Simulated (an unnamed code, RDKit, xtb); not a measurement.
# C5H6F2OS: ranking a sample of isomers, part 2 of 2

Which of a sample of isomers of C5H6F2OS is the most stable in the gas at 298.15 K, and what are its properties? The sample is small against all isomers, and the most stable one of this formula need not be in it.

xtb, the unnamed code and PySCF; isolated molecules. The steps go on from the part before.

### Step 9. The final energy

Each finalist gets a single point at CCSD(T)/def2-SVP + MP2/def2-TZVPP - MP2/def2-SVP.

c284a, CCSD(T)/def2-SVP:

Input file input.yaml:

```yaml
crystal:
  periodic: [false, false, false]
  atoms:
    - symbol: C
      position_ang: [-1.276340, -2.368871, 2.126835]
    - symbol: C
      position_ang: [-1.111868, -1.110258, 1.677726]
    - symbol: C
      position_ang: [-1.700609, 0.208316, -0.224513]
    - symbol: C
      position_ang: [-0.757178, 1.360468, 0.087266]
    - symbol: C
      position_ang: [0.537726, 0.861011, 0.717350]
    - symbol: F
      position_ang: [-1.113988, -0.624748, -1.148777]
    - symbol: F
      position_ang: [-2.850791, 0.667175, -0.767989]
    - symbol: O
      position_ang: [-2.091609, -0.543025, 0.877539]
    - symbol: S
      position_ang: [0.196823, -0.059050, 2.269749]
    - symbol: H
      position_ang: [-0.534060, -2.820632, 2.796897]
    - symbol: H
      position_ang: [-2.177945, -2.932051, 1.847820]
    - symbol: H
      position_ang: [-0.552335, 1.888568, -0.865999]
    - symbol: H
      position_ang: [-1.287021, 2.055750, 0.767808]
    - symbol: H
      position_ang: [1.092449, 0.208311, 0.013401]
    - symbol: H
      position_ang: [1.195302, 1.702427, 1.007937]
basis:
  gaussian:
    orbitals: def2-SVP
correlation:
  method: ccsd_t
  frozen_orbitals: {H: 0, F: 1, O: 1, C: 1, S: 5}
```

Started as:

```bash
$ dft run input.yaml --threads 4 --pin off --max-ram 7830MiB --events-out events.jsonl --progress --plain --runs-dir runs
```

Standard output (excerpt; [...] marks lines left out):

```text
Warning: RAYON_NUM_THREADS=4 ignored (pool sized by the plan → 4); use --threads N
Functional definition: HF
  name "HF"
[...]
1591 factors; integrals over basis functions are off by at most 1.2e-3 eV
[...]
mean field -23499.58167298 eV, -863.5936978935 hartree, gradient 9.4e-7 eV, S^2 0.000000; 0 other end points of the search recorded, 0 dependent functions left out; unrestricted orbitals would lower it
13 core orbitals not correlated: weight in the atoms' cores, before any rotation towards them, 1.000 or more for the frozen orbitals, at most 0.000 for the correlated occupied ones
reference -23499.58167298 eV, -863.5936978935 hartree; 26, 26 occupied and 121, 121 virtual orbitals, 1591 factors
second order -36.63399892 eV of doubles, -0.00000000 eV of singles
cycle   1  -37.12586813 eV  change   -4.9e-1 eV  update   1.4e-1
[...]
cycle   9  -38.25492306 eV  change   -2.1e-6 eV  update   3.1e-5
perturbative correction -1.19814611 eV, -0.0440310574 hartree
Total energy: -23539.03474215 eV, -865.0435714431 hartree
```

Run time: 81 s. Hardware: 4 threads of Arm Neoverse V1, shared host; peak memory 1.8 GiB.

### Step 10. c284a at MP2/def2-TZVPP

Input file input.yaml:

```yaml
crystal:
  periodic: [false, false, false]
  atoms:
    - {symbol: C, position_ang: [-1.276340, -2.368871, 2.126835]}
    - {symbol: C, position_ang: [-1.111868, -1.110258, 1.677726]}
    - {symbol: C, position_ang: [-1.700609, 0.208316, -0.224513]}
    - {symbol: C, position_ang: [-0.757178, 1.360468, 0.087266]}
    - {symbol: C, position_ang: [0.537726, 0.861011, 0.717350]}
    - {symbol: F, position_ang: [-1.113988, -0.624748, -1.148777]}
    - {symbol: F, position_ang: [-2.850791, 0.667175, -0.767989]}
    - {symbol: O, position_ang: [-2.091609, -0.543025, 0.877539]}
    - {symbol: S, position_ang: [0.196823, -0.059050, 2.269749]}
    - {symbol: H, position_ang: [-0.534060, -2.820632, 2.796897]}
    - {symbol: H, position_ang: [-2.177945, -2.932051, 1.847820]}
    - {symbol: H, position_ang: [-0.552335, 1.888568, -0.865999]}
    - {symbol: H, position_ang: [-1.287021, 2.055750, 0.767808]}
    - {symbol: H, position_ang: [1.092449, 0.208311, 0.013401]}
    - {symbol: H, position_ang: [1.195302, 1.702427, 1.007937]}
basis:
  gaussian:
    orbitals: def2-TZVPP
correlation:
  method: mp2
  frozen_orbitals: {H: 0, F: 1, O: 1, C: 1, S: 5}
```

Started as:

```bash
$ dft run input.yaml --threads 4 --pin off --max-ram 7830MiB --events-out events.jsonl --progress --plain --runs-dir runs
```

Standard output:

```text
Warning: RAYON_NUM_THREADS=4 ignored (pool sized by the plan → 4); use --threads N
[... 2 set-up lines as earlier in the session ...]
  exchange = exact_x
  correlation = 0
2313 factors; integrals over basis functions are off by at most 9.9e-4 eV
mean field evaluation 1: about -23511.7817 eV, gradient 5.1e1 eV
mean field evaluation 2: about -23512.2933 eV, gradient 5.2e1 eV
mean field evaluation 4: about -23518.3358 eV, gradient 5.7e0 eV
mean field evaluation 8: about -23518.4656 eV, gradient 5.1e-1 eV
mean field evaluation 16: about -23518.4674 eV, gradient 1.7e-6 eV
mean field -23518.46744201 eV, -864.2877371041 hartree, gradient 1.7e-6 eV, S^2 0.000000; 0 other end points of the search recorded, 0 dependent functions left out; unrestricted orbitals would lower it
13 core orbitals not correlated: weight in the atoms' cores, before any rotation towards them, 1.000 or more for the frozen orbitals, at most 0.000 for the correlated occupied ones
reference -23518.46744201 eV, -864.2877371041 hartree; 26, 26 occupied and 335, 335 virtual orbitals, 2313 factors
second order -46.59767094 eV of doubles, -0.00000000 eV of singles
Total energy: -23565.06511295 eV, -866.0001699262 hartree
```

Wall time 18 s (4 threads of Arm Neoverse V1, shared host); peak memory 1.6 GiB.

### Step 11. c870a at CCSD(T)/def2-SVP

Input file input.yaml:

```yaml
crystal:
  periodic: [false, false, false]
  atoms:
    - {symbol: C, position_ang: [-0.527890, -1.244972, 0.273282]}
    - {symbol: C, position_ang: [-1.936653, -1.031822, 0.830059]}
    - {symbol: C, position_ang: [-2.026762, 0.100819, 1.853273]}
    - {symbol: C, position_ang: [0.202653, 1.153887, 0.707655]}
    - {symbol: C, position_ang: [0.157215, 0.004480, -0.305904]}
    - {symbol: F, position_ang: [-1.269583, -0.256193, 2.962185]}
    - {symbol: F, position_ang: [1.439063, -0.307995, -0.700169]}
    - {symbol: O, position_ang: [0.016055, -2.329761, 0.263635]}
    - {symbol: S, position_ang: [-1.471438, 1.706948, 1.183991]}
    - {symbol: H, position_ang: [-2.259297, -1.987594, 1.289838]}
    - {symbol: H, position_ang: [-2.621654, -0.795388, -0.011265]}
    - {symbol: H, position_ang: [-3.076776, 0.265244, 2.179613]}
    - {symbol: H, position_ang: [0.716599, 2.028597, 0.263643]}
    - {symbol: H, position_ang: [0.759622, 0.843147, 1.614365]}
    - {symbol: H, position_ang: [-0.431155, 0.333716, -1.196333]}
basis:
  gaussian: {orbitals: def2-SVP}
correlation: {method: ccsd_t, frozen_orbitals: {H: 0, F: 1, O: 1, C: 1, S: 5}}
```

Started as:

```bash
$ dft run input.yaml --threads 4 --pin off --max-ram 7830MiB --events-out events.jsonl --progress --plain --runs-dir runs
```

Standard output (excerpt; [...] marks lines left out):

```text
Warning: RAYON_NUM_THREADS=4 ignored (pool sized by the plan → 4); use --threads N
[... 2 set-up lines as earlier in the session ...]
[...]
1591 factors; integrals over basis functions are off by at most 1.0e-3 eV
[...]
mean field -23499.55677025 eV, -863.5927827349 hartree, gradient 2.6e-6 eV, S^2 0.000000; 0 other end points of the search recorded, 0 dependent functions left out
13 core orbitals not correlated: weight in the atoms' cores, before any rotation towards them, 1.000 or more for the frozen orbitals, at most 0.000 for the correlated occupied ones
reference -23499.55677025 eV, -863.5927827349 hartree; 26, 26 occupied and 121, 121 virtual orbitals, 1591 factors
second order -36.68052046 eV of doubles, -0.00000000 eV of singles
cycle   1  -37.11988296 eV  change   -4.4e-1 eV  update   1.5e-1
[...]
cycle   9  -38.28765512 eV  change   -1.3e-5 eV  update   3.7e-5
perturbative correction -1.18455936 eV, -0.0435317534 hartree
Total energy: -23539.02898472 eV, -865.0433598617 hartree
```

Run time: 80 s. Hardware: 4 threads of Arm Neoverse V1, shared host; peak memory 1.8 GiB.

For c284a the log finds that unrestricted Hartree-Fock orbitals lie lower, a sign to watch the closed-shell reference there.

### Step 12. The ranking

Energies in kcal/mol from c870a; G adds the thermal terms to the CCSD(T)/def2-SVP + MP2/def2-TZVPP - MP2/def2-SVP energy. The columns left of the relaxed level are at the tight-binding geometries.

| label | SMILES | spin | GFN2-xTB | HF/STO-3G | r2SCAN-D4/def2-SVP | PBE-D3(BJ)/def2-SVP | HF/def2-SVP | MP2/def2-SVP | CCSD(T)/def2-SVP + MP2/def2-TZVPP - MP2/def2-SVP | G | share at equilibrium | T1 |
| --- | --- | --- | --- | --- | --- | --- | --- | --- | --- | --- | --- | --- |
| c870a | O=C1C[C@@H](F)SC[C@H]1F | singlet | 0.0 | 0.0 | 0.0 | 0.0 | 0.0 | 0.0 | 0.0 | 0.0 | 61.0 % | 0.013 |
| c284a | C=C1OC(F)(F)CCS1 | singlet | -5.3 | -0.1 | -2.1 | -1.0 | -0.6 | 0.5 | 0.7 | 0.3 | 39.0 % | 0.012 |
| c874a | FC1(F)OCC12CSC2 | singlet | 2.2 | -3.3 | 18.1 | 16.2 | 19.2 | 18.2 | 18.2 | 18.6 | < 0.1 % | 0.011 |

Lowest found: c870a, `O=C1C[C@@H](F)SC[C@H]1F`, a singlet. Bond lengths: C1–C2 1.530 Å, C2–C3 1.529 Å, C1–C5 1.538 Å, C4–C5 1.533 Å, C3–F6 1.389 Å, C5–F7 1.377 Å, C1–O8 1.214 Å, C3–S9 1.826 Å, C4–S9 1.826 Å, C2–H10 1.109 Å, C2–H11 1.110 Å, C3–H12 1.112 Å, C4–H13 1.107 Å, C4–H14 1.109 Å, C5–H15 1.117 Å. Some angles: C1–C2–C3 113.6°, C2–C1–C5 115.7°, C2–C1–O8 122.7°, C5–C1–O8 121.6°, C2–C3–F6 108.2°, C2–C3–S9 112.8°, F6–C3–S9 110.7°, C1–C5–C4 111.9°, C1–C5–F7 109.8°, C4–C5–F7 109.4°.

```xyz
15

C    -0.5279   -1.2450    0.2733
C    -1.9367   -1.0318    0.8301
C    -2.0268    0.1008    1.8533
C     0.2027    1.1539    0.7077
C     0.1572    0.0045   -0.3059
F    -1.2696   -0.2562    2.9622
F     1.4391   -0.3080   -0.7002
O     0.0161   -2.3298    0.2636
S    -1.4714    1.7069    1.1840
H    -2.2593   -1.9876    1.2898
H    -2.6217   -0.7954   -0.0113
H    -3.0768    0.2652    2.1796
H     0.7166    2.0286    0.2636
H     0.7596    0.8431    1.6144
H    -0.4312    0.3337   -1.1963
```

### Step 13. Results

The summary covers parts 1 to 2.

| quantity | value |
| --- | --- |
| lowest structure found | O=C1C[C@@H](F)SC[C@H]1F, singlet |
| next finalist | C=C1OC(F)(F)CCS1, singlet, 0.3 kcal/mol higher in G |
| share at equilibrium, among the finalists | 61.0 % |
| funnel | 38 starts, 37 minima at GFN2-xTB, 19 screening runs, 3 relaxed, 3 ranked |

**Reading.** The lowest structure found is `O=C1C[C@@H](F)SC[C@H]1F`. Its margin of 0.3 kcal/mol is inside the likely error of CCSD(T)/def2-SVP + MP2/def2-TZVPP - MP2/def2-SVP with harmonic terms (about 1.5 kcal/mol), so the order of the first two is not settled. MP2/def2-SVP already puts its bonding pattern lowest among the structures in one piece; GFN2-xTB, r2SCAN-D4/def2-SVP, PBE-D3(BJ)/def2-SVP and HF/def2-SVP favour the singlet C=C1OC(F)(F)CCS1; HF/STO-3G favours the singlet FC1(F)OCC12CSC2. 8 minima inside the window were never screened. Lowest found is not proven lowest: the search is finite, and each finalist counts with one conformer. Only 14 drawn patterns were tried, so whole families of isomers are missing, and the result ranks this sample alone.
